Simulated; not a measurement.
# Ni2F: a trial structure relaxed

Where does Ni2F go from the start given, anti-tetragonal zirconia type (P4_2/nmc, No. 137)?

Method: DFT PBE, scalar-relativistic, plane waves, PAW.

### 1 The system as given

Symmetry: P4_2/nmc, No. 137, tetragonal system. Conventional cell: a = 3.547 Å, b = 3.547 Å, c = 5.106 Å, α = 90.00°, β = 90.00°, γ = 90.00°. Ni (site symmetry 2mm) is surrounded by 4 F at 2.05 to 2.33 Å. F (site symmetry -4m2) is surrounded by 8 Ni at 2.05 to 2.33 Å.

As a file:

```xyz
6
Lattice="3.5467 0.0000 0.0000 0.0000 3.5467 0.0000 0.0000 0.0000 5.1059" Properties=species:S:1:pos:R:3 pbc="T T T"
Ni    0.0000    1.7734    1.0365
Ni    0.0000    1.7734    3.5894
Ni    1.7734    0.0000    1.5164
Ni    1.7734    0.0000    4.0694
F     0.0000    0.0000    0.0000
F     1.7734    1.7734    2.5529
```

### 2 Quick check of gap, pressure and forces

Contents of input.yaml:

```yaml
crystal:
  lattice:
    - [3.5467040547, 0.0, 0.0]
    - [0.0, 3.5467040547, 0.0]
    - [0.0, 0.0, 5.1058888493]
  atoms:
    - { symbol: Ni, position: [0.0, 0.5, 0.203], spin: 2.0 }
    - { symbol: Ni, position: [0.0, 0.5, 0.703], spin: 2.0 }
    - { symbol: Ni, position: [0.5, 0.0, 0.297], spin: 2.0 }
    - { symbol: Ni, position: [0.5, 0.0, 0.797], spin: 2.0 }
    - { symbol: F, position: [0.0, 0.0, 0.0] }
    - { symbol: F, position: [0.5, 0.5, 0.5] }
basis:
  ecutwfc: 420
kpoints:
  mp_grid: { grid: [6, 6, 4] }
hamiltonian:
  xc: pbe
scf:
  occupations: { method: gaussian, width: 0.1 }
  lower_state_search: "off"
output:
  forces: true
  stress: true
  eigenvalues: true
  populations: true
magnetization:
  spin_polarized: true
```

On the command line:

```console
dft run input.yaml --threads 1 --pin off --max-ram 2560MiB --backend cpu --events-out ev --progress --plain --runs-dir out
```

Output, cut to the lines that bear on the results:

```text
[...]
SCF converged after 13 iterations
Magnetization: 3.4112 μB (44.7056 up, 41.2944 down)
Absolute magnetization: 3.7775 μB (∫|ρ↑−ρ↓|, with the PAW one-centre terms)
Spin contamination: 0.0489 ħ² per cell (⟨S²⟩ above its minimum at these occupations)
Per-site moments (μB) at R_I (Å): [(0.8507851354718321, 0.8472934962861366), (0.8507851354718329, 0.8472934962861366), (0.8507851354718322, 0.8472934962861366), (0.8507851354718327, 0.8472934962861366), (0.058855191042569865, 0.8472934962861366), (0.05885519104257, 0.8472934962861366)]
Free energy (F): -24967.592236 eV
[...]
E sigma→0 (E₀):  -24967.565803 eV
Entropy (-TS):   -0.052865 eV (-8.811 meV/atom)
Fermi energy:    14.361343 eV
[...]
  atom   4  Ni     0.00000000     0.00000000     0.33933416
  atom   5  F      0.00000000     0.00000000     0.00000000
  atom   6  F      0.00000000     0.00000000     0.00000000
[...]
--- Stress (GPa, compression-positive) ---
       17.488763       0.000000       0.000000
        0.000000      17.488763       0.000000
        0.000000       0.000000      22.964861
  P = ⅓ Tr σ = 19.3141 GPa (193.141 kbar)
--- Band table (eV; the first three rows and the last of 60) ---
[...]
--- Löwdin populations: 6 sites ---
  site symbol       q [e]    m [muB]
     0     Ni     17.5500     0.8426
     1     Ni     17.5500     0.8426
     2     Ni     17.5500     0.8426
     3     Ni     17.5500     0.8426
     4      F      7.5656     0.0741
     5      F      7.5656     0.0741
  spilling = 0.007775 (of n_electrons = 86.000000)
```

It took 8.8 s on 1 thread of Intel Xeon 6975P-C (Granite Rapids), shared host; peak memory 0.45 GiB.

Site by site:

```tsv
atom	moment in the atom's sphere (μB)	Löwdin electrons
Ni1	0.85	17.55
Ni2	0.85	17.55
Ni3	0.85	17.55
Ni4	0.85	17.55
F5	0.06	7.57
F6	0.06	7.57
```

The Löwdin counts miss 0.67 of the 86 electrons, which the atomic orbitals do not span, so they are no charges.

Read-out: pressure 19.3 GPa, largest force 0.34 eV/Å, gap on this mesh none (metal). With stress or forces this large, a rough relaxation on a coarse mesh goes ahead of the careful one.

(Continued in part 2 of 4.)
